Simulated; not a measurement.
**O started in the widest void in orthorhombic Pca2_1 HfO2, 97 atoms, charge −2**

Wanted: geometry and frontier levels of the defect cell, compared across PBEsol, HSE06 and r²SCAN.

Program: an electronic-structure code, PAW, plane waves. These are calculated values, not measurements.

## Step 1: Starting point

97 atoms (32 Hf, 65 O); a = 10.457 Å, b = 10.035 Å, c = 10.083 Å, α = 90.00°, β = 90.00°, γ = 90.00°. All atoms were shaken off their sites by about 0.02 Å along each axis. Defect site 1: (0.503, 0.176, 0.383).

Steps to follow: (2) PBEsol relaxation at the single k point (¼, ¼, ¼), on 1 × NVIDIA GB200 with 8 threads of Arm Neoverse-V2; (3) HSE06 single point at the single k point (¼, ¼, ¼), on 1 × NVIDIA GB200 with 8 threads of Arm Neoverse-V2; (4) r²SCAN single point at the single k point (¼, ¼, ¼), on 1 × NVIDIA GB200 with 8 threads of Arm Neoverse-V2.

## Step 2: Relaxing the atoms with PBEsol

File in.yaml:

```yaml
crystal:
  lattice:
    - [10.456577, 0.000000, 0.000000]
    - [0.000000, 10.034553, 0.000000]
    - [0.000000, 0.000000, 10.083143]
  atoms:
    - { symbol: Hf, position: [0.018220, 0.130929, 0.124604] }
    - { symbol: Hf, position: [0.011811, 0.133252, 0.623909] }
    - { symbol: Hf, position: [0.015404, 0.635849, 0.121441] }
    - { symbol: Hf, position: [0.016688, 0.632363, 0.626093] }
    - { symbol: Hf, position: [0.517020, 0.130822, 0.123638] }
    - { symbol: Hf, position: [0.515556, 0.131169, 0.626273] }
    - { symbol: Hf, position: [0.515945, 0.633972, 0.119413] }
    - { symbol: Hf, position: [0.518351, 0.634651, 0.624898] }
    - { symbol: Hf, position: [0.485276, 0.367165, 0.374583] }
    - { symbol: Hf, position: [0.486212, 0.364841, 0.874321] }
    - { symbol: Hf, position: [0.484164, 0.867588, 0.372713] }
    - { symbol: Hf, position: [0.480576, 0.863049, 0.872092] }
    - { symbol: Hf, position: [0.980898, 0.367472, 0.377333] }
    - { symbol: Hf, position: [0.983624, 0.365324, 0.874684] }
    - { symbol: Hf, position: [0.983160, 0.864581, 0.373244] }
    - { symbol: Hf, position: [0.982146, 0.863241, 0.872390] }
    - { symbol: Hf, position: [0.266168, 0.366918, 0.121676] }
    - { symbol: Hf, position: [0.265866, 0.366081, 0.625575] }
    - { symbol: Hf, position: [0.267588, 0.865659, 0.127025] }
    - { symbol: Hf, position: [0.269324, 0.866003, 0.628224] }
    - { symbol: Hf, position: [0.767731, 0.364249, 0.122385] }
    - { symbol: Hf, position: [0.767779, 0.369943, 0.625144] }
    - { symbol: Hf, position: [0.767373, 0.861332, 0.123662] }
    - { symbol: Hf, position: [0.764597, 0.870187, 0.622793] }
    - { symbol: Hf, position: [0.235317, 0.133615, 0.372723] }
    - { symbol: Hf, position: [0.234594, 0.137349, 0.873705] }
    - { symbol: Hf, position: [0.231494, 0.632525, 0.378101] }
    - { symbol: Hf, position: [0.232467, 0.634549, 0.872708] }
    - { symbol: Hf, position: [0.732739, 0.135616, 0.374297] }
    - { symbol: Hf, position: [0.737668, 0.131742, 0.876165] }
    - { symbol: Hf, position: [0.730088, 0.631819, 0.373796] }
    - { symbol: Hf, position: [0.735762, 0.634131, 0.878465] }
    - { symbol: O, position: [0.183356, 0.031549, 0.057982] }
    - { symbol: O, position: [0.184972, 0.031975, 0.553513] }
    - { symbol: O, position: [0.183801, 0.538544, 0.055634] }
    - { symbol: O, position: [0.184461, 0.535261, 0.555774] }
    - { symbol: O, position: [0.686399, 0.034191, 0.060491] }
    - { symbol: O, position: [0.680509, 0.034689, 0.556855] }
    - { symbol: O, position: [0.684589, 0.530644, 0.058322] }
    - { symbol: O, position: [0.683830, 0.537097, 0.552625] }
    - { symbol: O, position: [0.315404, 0.465107, 0.304088] }
    - { symbol: O, position: [0.317313, 0.462589, 0.805594] }
    - { symbol: O, position: [0.319231, 0.967256, 0.305785] }
    - { symbol: O, position: [0.316447, 0.966732, 0.805226] }
    - { symbol: O, position: [0.813505, 0.465938, 0.304216] }
    - { symbol: O, position: [0.816680, 0.463982, 0.807881] }
    - { symbol: O, position: [0.813116, 0.965709, 0.305342] }
    - { symbol: O, position: [0.813925, 0.961116, 0.805106] }
    - { symbol: O, position: [0.432365, 0.463861, 0.054532] }
    - { symbol: O, position: [0.435058, 0.462756, 0.557252] }
    - { symbol: O, position: [0.430413, 0.962175, 0.054184] }
    - { symbol: O, position: [0.431261, 0.963425, 0.556404] }
    - { symbol: O, position: [0.938240, 0.466237, 0.056207] }
    - { symbol: O, position: [0.935025, 0.466167, 0.555015] }
    - { symbol: O, position: [0.935973, 0.966769, 0.052075] }
    - { symbol: O, position: [0.936038, 0.964663, 0.556679] }
    - { symbol: O, position: [0.065790, 0.037450, 0.306211] }
    - { symbol: O, position: [0.068365, 0.038404, 0.803254] }
    - { symbol: O, position: [0.064717, 0.538098, 0.308784] }
    - { symbol: O, position: [0.067173, 0.533269, 0.800638] }
    - { symbol: O, position: [0.562239, 0.033154, 0.306121] }
    - { symbol: O, position: [0.564507, 0.035980, 0.805708] }
    - { symbol: O, position: [0.565354, 0.536108, 0.303408] }
    - { symbol: O, position: [0.567585, 0.534890, 0.804774] }
    - { symbol: O, position: [0.383141, 0.228020, 0.249147] }
    - { symbol: O, position: [0.382304, 0.227501, 0.748786] }
    - { symbol: O, position: [0.383833, 0.725389, 0.250044] }
    - { symbol: O, position: [0.381709, 0.729088, 0.747410] }
    - { symbol: O, position: [0.887200, 0.229677, 0.251259] }
    - { symbol: O, position: [0.882158, 0.229907, 0.748884] }
    - { symbol: O, position: [0.880225, 0.733292, 0.250108] }
    - { symbol: O, position: [0.880598, 0.727884, 0.751254] }
    - { symbol: O, position: [0.133360, 0.270550, 0.251133] }
    - { symbol: O, position: [0.134071, 0.267524, 0.752302] }
    - { symbol: O, position: [0.133221, 0.768188, 0.251472] }
    - { symbol: O, position: [0.133504, 0.769743, 0.751174] }
    - { symbol: O, position: [0.635883, 0.267532, 0.248618] }
    - { symbol: O, position: [0.634878, 0.269872, 0.750374] }
    - { symbol: O, position: [0.629470, 0.769326, 0.251568] }
    - { symbol: O, position: [0.637438, 0.770377, 0.750627] }
    - { symbol: O, position: [0.120016, 0.272089, 0.500688] }
    - { symbol: O, position: [0.116312, 0.271146, 0.999994] }
    - { symbol: O, position: [0.116237, 0.767103, 0.502623] }
    - { symbol: O, position: [0.114966, 0.771182, 0.996733] }
    - { symbol: O, position: [0.615901, 0.272443, 0.495787] }
    - { symbol: O, position: [0.618877, 0.268709, 0.999942] }
    - { symbol: O, position: [0.617042, 0.767431, 0.503422] }
    - { symbol: O, position: [0.612904, 0.770273, 0.998698] }
    - { symbol: O, position: [0.366428, 0.228957, 0.497167] }
    - { symbol: O, position: [0.365016, 0.233770, 0.999208] }
    - { symbol: O, position: [0.368381, 0.733326, 0.498969] }
    - { symbol: O, position: [0.369601, 0.727127, 0.997150] }
    - { symbol: O, position: [0.865583, 0.230935, 0.499114] }
    - { symbol: O, position: [0.867253, 0.232253, 0.998922] }
    - { symbol: O, position: [0.871391, 0.729959, 0.497196] }
    - { symbol: O, position: [0.865798, 0.729976, 0.000978] }
    - { symbol: O, position: [0.499344, 0.179173, 0.381422] }
  symmetry: { detect: false }
kpoints:
  mp_grid: { grid: [1, 1, 1], shift: [0.25, 0.25, 0.25] }
hamiltonian:
  xc: pbesol
total_charge: -2
scf:
  occupations: { method: fermi_dirac, width: 0.01 }
relax:
  f_tol: 0.03
  max_steps: 80
  escape_saddle: false
  adjacent_minimum: "off"
output:
  forces: true
  eigenvalues: true
  populations: true
  charged_corrections: { epsilon: 28 }
```

On the command line:

```sh
dft run in.yaml --threads 8 --pin off --max-ram 118750MiB --runs-dir r --events-out ev --progress --plain --backend cuda --devices 0, --max-vram 170GiB
```

The log of this run was not kept. Its report gave:

| item | value |
| --- | --- |
| plane waves | 20751 |
| k points | 1 |
| bands | 735 |
| electrons | 1224 |
| SCF iterations of the last step | 4 |
| free energy (eV) | -535731.6102 |
| E at zero smearing (eV) | -535731.6102 |
| Fermi energy (eV) | 17.393 |
| largest force (eV/Å) | 0.026 on atom 29 |
| monopole term (eV) | 0.286 |

It took 12 s on 1 × NVIDIA GB200 with 8 threads of Arm Neoverse-V2, shared host; peak host memory 2 GiB.

Step by step:

| accepted step | energy change (eV) | largest force component (eV/Å) | SCF cycles |
| --- | --- | --- | --- |
| 1 | 0.000 | 5.846 | 10 |
| 2 | -5.702 | 3.862 | 7 |
| 3 | -8.085 | 2.045 | 6 |
| 4 | -9.349 | 1.252 | 6 |
| 5 | -10.004 | 0.914 | 5 |
| 6 | -10.337 | 0.550 | 5 |
| 7 | -10.471 | 0.157 | 5 |
| 8 | -10.481 | 0.151 | 8 |
| 9 | -10.488 | 0.079 | 7 |
| 10 | -10.489 | 0.021 | 5 |
| 11 | -10.489 | 0.021 | 4 |

Largest shifts, less the median shift:

| atom | shift (Å) | dx | dy | dz |
| --- | --- | --- | --- | --- |
| O97 | 1.107 | 0.377 | -0.963 | 0.396 |
| O61 | 0.988 | 0.311 | -0.546 | -0.762 |
| O38 | 0.398 | 0.233 | 0.147 | 0.287 |
| O52 | 0.310 | 0.045 | -0.138 | 0.273 |
| O37 | 0.295 | 0.036 | 0.052 | -0.288 |
| Hf23 | 0.268 | -0.166 | 0.164 | 0.132 |
| O79 | 0.258 | 0.128 | -0.224 | 0.000 |
| O85 | 0.219 | 0.114 | 0.178 | 0.060 |

Distances from the placed atom O97:

| atom | before (Å) | after (Å) | own shift (Å) |
| --- | --- | --- | --- |
| Hf29 | 2.480 | 2.068 | 0.143 |
| Hf6 | 2.521 | 2.073 | 0.081 |
| Hf11 | 3.132 | 2.087 | 0.209 |
| O61 | 1.776 | 2.264 | 0.981 |
| O52 | 2.882 | 2.363 | 0.301 |
| O85 | 1.921 | 2.427 | 0.224 |
| O38 | 2.970 | 2.436 | 0.395 |
| O89 | 1.882 | 2.524 | 0.121 |

Top filled level 15.368 eV, lowest empty level 19.418 eV: 4.05 eV apart at the single k point (¼, ¼, ¼).

## Step 3: Single point with HSE06

File in.yaml:

```yaml
crystal:
  lattice:
    - [10.456577, 0.000000, 0.000000]
    - [0.000000, 10.034553, 0.000000]
    - [0.000000, 0.000000, 10.083143]
  atoms:
    - { symbol: Hf, position: [0.014164, 0.134411, 0.122795] }
    - { symbol: Hf, position: [0.016572, 0.134217, 0.623164] }
    - { symbol: Hf, position: [0.012417, 0.636099, 0.126263] }
    - { symbol: Hf, position: [0.016108, 0.635991, 0.623776] }
    - { symbol: Hf, position: [0.520913, 0.130554, 0.111889] }
    - { symbol: Hf, position: [0.517087, 0.134218, 0.619048] }
    - { symbol: Hf, position: [0.516141, 0.632914, 0.129053] }
    - { symbol: Hf, position: [0.515818, 0.638667, 0.622109] }
    - { symbol: Hf, position: [0.483515, 0.358190, 0.373593] }
    - { symbol: Hf, position: [0.482082, 0.367955, 0.870157] }
    - { symbol: Hf, position: [0.488791, 0.885819, 0.381398] }
    - { symbol: Hf, position: [0.479827, 0.867907, 0.870126] }
    - { symbol: Hf, position: [0.982787, 0.364778, 0.370791] }
    - { symbol: Hf, position: [0.982766, 0.367151, 0.874392] }
    - { symbol: Hf, position: [0.985801, 0.867151, 0.374914] }
    - { symbol: Hf, position: [0.979420, 0.867231, 0.880480] }
    - { symbol: Hf, position: [0.267527, 0.366868, 0.121817] }
    - { symbol: Hf, position: [0.264412, 0.369751, 0.625161] }
    - { symbol: Hf, position: [0.268442, 0.866715, 0.123960] }
    - { symbol: Hf, position: [0.263452, 0.864670, 0.625677] }
    - { symbol: Hf, position: [0.764963, 0.363147, 0.121469] }
    - { symbol: Hf, position: [0.767723, 0.371126, 0.623289] }
    - { symbol: Hf, position: [0.750603, 0.878870, 0.136450] }
    - { symbol: Hf, position: [0.769864, 0.866969, 0.627220] }
    - { symbol: Hf, position: [0.233514, 0.137248, 0.372314] }
    - { symbol: Hf, position: [0.232894, 0.132977, 0.873945] }
    - { symbol: Hf, position: [0.237071, 0.635279, 0.372386] }
    - { symbol: Hf, position: [0.231411, 0.634724, 0.875883] }
    - { symbol: Hf, position: [0.723843, 0.131660, 0.384360] }
    - { symbol: Hf, position: [0.732142, 0.135829, 0.860679] }
    - { symbol: Hf, position: [0.737396, 0.629919, 0.377469] }
    - { symbol: Hf, position: [0.730773, 0.636509, 0.878013] }
    - { symbol: O, position: [0.180813, 0.036485, 0.057043] }
    - { symbol: O, position: [0.186209, 0.037629, 0.554614] }
    - { symbol: O, position: [0.181475, 0.536040, 0.055781] }
    - { symbol: O, position: [0.183623, 0.538743, 0.554518] }
    - { symbol: O, position: [0.688979, 0.040512, 0.031641] }
    - { symbol: O, position: [0.701957, 0.050515, 0.585006] }
    - { symbol: O, position: [0.682333, 0.533692, 0.054254] }
    - { symbol: O, position: [0.686094, 0.545873, 0.562383] }
    - { symbol: O, position: [0.317030, 0.464497, 0.303056] }
    - { symbol: O, position: [0.312746, 0.464186, 0.807535] }
    - { symbol: O, position: [0.318027, 0.967642, 0.306281] }
    - { symbol: O, position: [0.306945, 0.960133, 0.808333] }
    - { symbol: O, position: [0.815932, 0.462919, 0.302227] }
    - { symbol: O, position: [0.814828, 0.467069, 0.807799] }
    - { symbol: O, position: [0.815144, 0.964457, 0.321664] }
    - { symbol: O, position: [0.818249, 0.963315, 0.807705] }
    - { symbol: O, position: [0.433407, 0.464396, 0.054438] }
    - { symbol: O, position: [0.433409, 0.467693, 0.556964] }
    - { symbol: O, position: [0.423254, 0.970798, 0.040484] }
    - { symbol: O, position: [0.434742, 0.950834, 0.583232] }
    - { symbol: O, position: [0.932951, 0.464441, 0.055993] }
    - { symbol: O, position: [0.933214, 0.467141, 0.551544] }
    - { symbol: O, position: [0.929888, 0.963792, 0.064455] }
    - { symbol: O, position: [0.940393, 0.961083, 0.559446] }
    - { symbol: O, position: [0.065858, 0.038265, 0.306256] }
    - { symbol: O, position: [0.061992, 0.038027, 0.808228] }
    - { symbol: O, position: [0.065776, 0.537018, 0.305931] }
    - { symbol: O, position: [0.065067, 0.535337, 0.803512] }
    - { symbol: O, position: [0.591109, 0.979881, 0.230246] }
    - { symbol: O, position: [0.561060, 0.039741, 0.806153] }
    - { symbol: O, position: [0.566692, 0.526555, 0.308436] }
    - { symbol: O, position: [0.562613, 0.539950, 0.805713] }
    - { symbol: O, position: [0.382603, 0.226415, 0.243790] }
    - { symbol: O, position: [0.380365, 0.229891, 0.746509] }
    - { symbol: O, position: [0.385803, 0.735506, 0.249618] }
    - { symbol: O, position: [0.378597, 0.726106, 0.750291] }
    - { symbol: O, position: [0.881838, 0.230047, 0.246389] }
    - { symbol: O, position: [0.883727, 0.235062, 0.745396] }
    - { symbol: O, position: [0.885473, 0.733654, 0.253015] }
    - { symbol: O, position: [0.881944, 0.730276, 0.752085] }
    - { symbol: O, position: [0.132455, 0.272281, 0.248803] }
    - { symbol: O, position: [0.131931, 0.269942, 0.749437] }
    - { symbol: O, position: [0.135035, 0.771116, 0.250529] }
    - { symbol: O, position: [0.129079, 0.770279, 0.752162] }
    - { symbol: O, position: [0.631369, 0.259528, 0.245954] }
    - { symbol: O, position: [0.628768, 0.276422, 0.745876] }
    - { symbol: O, position: [0.640857, 0.748139, 0.251300] }
    - { symbol: O, position: [0.632042, 0.773384, 0.751476] }
    - { symbol: O, position: [0.114787, 0.271969, 0.499399] }
    - { symbol: O, position: [0.116377, 0.271058, 0.999161] }
    - { symbol: O, position: [0.118588, 0.770233, 0.499500] }
    - { symbol: O, position: [0.115092, 0.770501, 0.002493] }
    - { symbol: O, position: [0.625918, 0.291339, 0.501398] }
    - { symbol: O, position: [0.617461, 0.273389, 0.994552] }
    - { symbol: O, position: [0.621572, 0.780223, 0.499840] }
    - { symbol: O, position: [0.609893, 0.772675, 0.003300] }
    - { symbol: O, position: [0.359709, 0.238463, 0.499606] }
    - { symbol: O, position: [0.365818, 0.232649, 0.995227] }
    - { symbol: O, position: [0.368603, 0.731776, 0.497563] }
    - { symbol: O, position: [0.364511, 0.729621, 0.000372] }
    - { symbol: O, position: [0.867744, 0.230297, 0.496236] }
    - { symbol: O, position: [0.866285, 0.230593, 0.994543] }
    - { symbol: O, position: [0.870563, 0.730117, 0.501396] }
    - { symbol: O, position: [0.861884, 0.731969, 0.003436] }
    - { symbol: O, position: [0.534550, 0.084395, 0.420365] }
  symmetry: { detect: false }
kpoints:
  mp_grid: { grid: [1, 1, 1], shift: [0.25, 0.25, 0.25] }
hamiltonian:
  xc: hse06
total_charge: -2
scf:
  occupations: { method: fermi_dirac, width: 0.01 }
output:
  forces: true
  eigenvalues: true
  populations: true
  charged_corrections: { epsilon: 28 }
  eigenstates: { kpoints: [[0.25, 0.25, 0.25]], e_range: [-6.0, 6.0], localisation: true }
```

On the command line:

```sh
dft run in.yaml --threads 8 --pin off --max-ram 118750MiB --runs-dir r --events-out ev --progress --plain --backend cuda --devices 0, --max-vram 170GiB
```

The log of this run was not kept. Its report gave:

| item | value |
| --- | --- |
| plane waves | 20751 |
| k points | 1 |
| bands | 735 |
| electrons | 1224 |
| SCF iterations | 21 |
| outer exchange loops | 3 |
| free energy (eV) | -540107.1033 |
| E at zero smearing (eV) | -540107.1033 |
| Fermi energy (eV) | 17.358 |
| largest force (eV/Å) | 0.184 on atom 30 |
| monopole term (eV) | 0.286 |

Wall time 53 s (1 × NVIDIA GB200 with 8 threads of Arm Neoverse-V2, shared host); peak host memory 4.9 GiB.

Spacing of the frontier levels at the single k point (¼, ¼, ¼): 5.74 eV (14.486 to 20.229 eV).

The states next to the gap (eigenstates.tsv), from the top filled level:

| level (eV) | spin | filling | atoms sharing it | main element | its share | largest atom |
| --- | --- | --- | --- | --- | --- | --- |
| -0.26 | both | 2.00 | 7.4 | O | 0.95 | O97 (0.29) |
| 0.00 | both | 2.00 | 5.5 | O | 0.92 | O61 (0.32) |
| 5.74 | both | 0.00 | 49.9 | Hf | 0.61 | – |
| 5.84 | both | 0.00 | 50.7 | Hf | 0.61 | – |
| 5.91 | both | 0.00 | 56.3 | Hf | 0.61 | – |
| 5.94 | both | 0.00 | 53.7 | Hf | 0.61 | – |
| 6.01 | both | 0.00 | 54.9 | Hf | 0.63 | – |
| 6.03 | both | 0.00 | 46.7 | Hf | 0.61 | – |

On these atoms HSE06 leaves forces up to 0.18 eV/Å (on Hf30), as they were relaxed at another level of theory (and may have been on other k points).

## Step 4: r²SCAN on the same atoms

Edit in.yaml of step 3 so:

```diff
@@ -107,3 +107,3 @@
 hamiltonian:
-  xc: hse06
+  xc: r2scan
 total_charge: -2
```

On the command line:

```sh
dft run in.yaml --threads 8 --pin off --max-ram 118750MiB --runs-dir r --events-out ev --progress --plain --backend cuda --devices 0, --max-vram 170GiB
```

From the report of the run (the log itself wasn't saved):

| item | value |
| --- | --- |
| plane waves | 26847 |
| k points | 1 |
| bands | 735 |
| electrons | 1224 |
| SCF iterations | 10 |
| free energy (eV) | -540575.6532 |
| E at zero smearing (eV) | -540575.6532 |
| Fermi energy (eV) | 17.494 |
| largest force (eV/Å) | 0.112 on atom 30 |
| monopole term (eV) | 0.286 |

Run time: 4.8 s. Hardware: 1 × NVIDIA GB200 with 8 threads of Arm Neoverse-V2, shared host; peak host memory 3.6 GiB.

Top filled level 15.188 eV, lowest empty level 19.800 eV: 4.61 eV apart at the single k point (¼, ¼, ¼).

Frontier states and how far they spread:

| level (eV) | spin | filling | atoms sharing it | main element | its share | largest atom |
| --- | --- | --- | --- | --- | --- | --- |
| -0.26 | both | 2.00 | 7.4 | O | 0.95 | O97 (0.29) |
| 0.00 | both | 2.00 | 5.5 | O | 0.92 | O61 (0.32) |
| 4.61 | both | 0.00 | 47.2 | Hf | 0.62 | – |
| 4.70 | both | 0.00 | 49.0 | Hf | 0.63 | – |
| 4.77 | both | 0.00 | 52.6 | Hf | 0.63 | – |
| 4.79 | both | 0.00 | 50.5 | Hf | 0.62 | – |
| 4.86 | both | 0.00 | 54.2 | Hf | 0.64 | – |
| 4.89 | both | 0.00 | 45.0 | Hf | 0.62 | – |

The largest force by r²SCAN is 0.11 eV/Å, on Hf30: the geometry is not this level's minimum.

## Step 5: Summary of results

| level | time | top filled to lowest empty (eV) |
| --- | --- | --- |
| PBEsol, relaxation | 12 s (GPU) | 4.05 |
| HSE06 | 53 s (GPU) | 5.74 |
| r²SCAN | 4.8 s (GPU) | 4.61 |

```
     quantity                               value
   relaxation  11 recorded steps, 10.49 eV gained
largest shift                        1.11 Å (O97)
```

**In words.** Relaxation gains 10.49 eV, with shifts up to 1.11 Å (O97). At the same k points, PBEsol gives a spacing 1.69 eV smaller and r²SCAN gives a spacing 1.13 eV smaller than the 5.74 eV of HSE06. In a defect cell this spacing can involve defect levels, so it need not be the gap. The price of HSE06 is about 11 times the time of r²SCAN here.
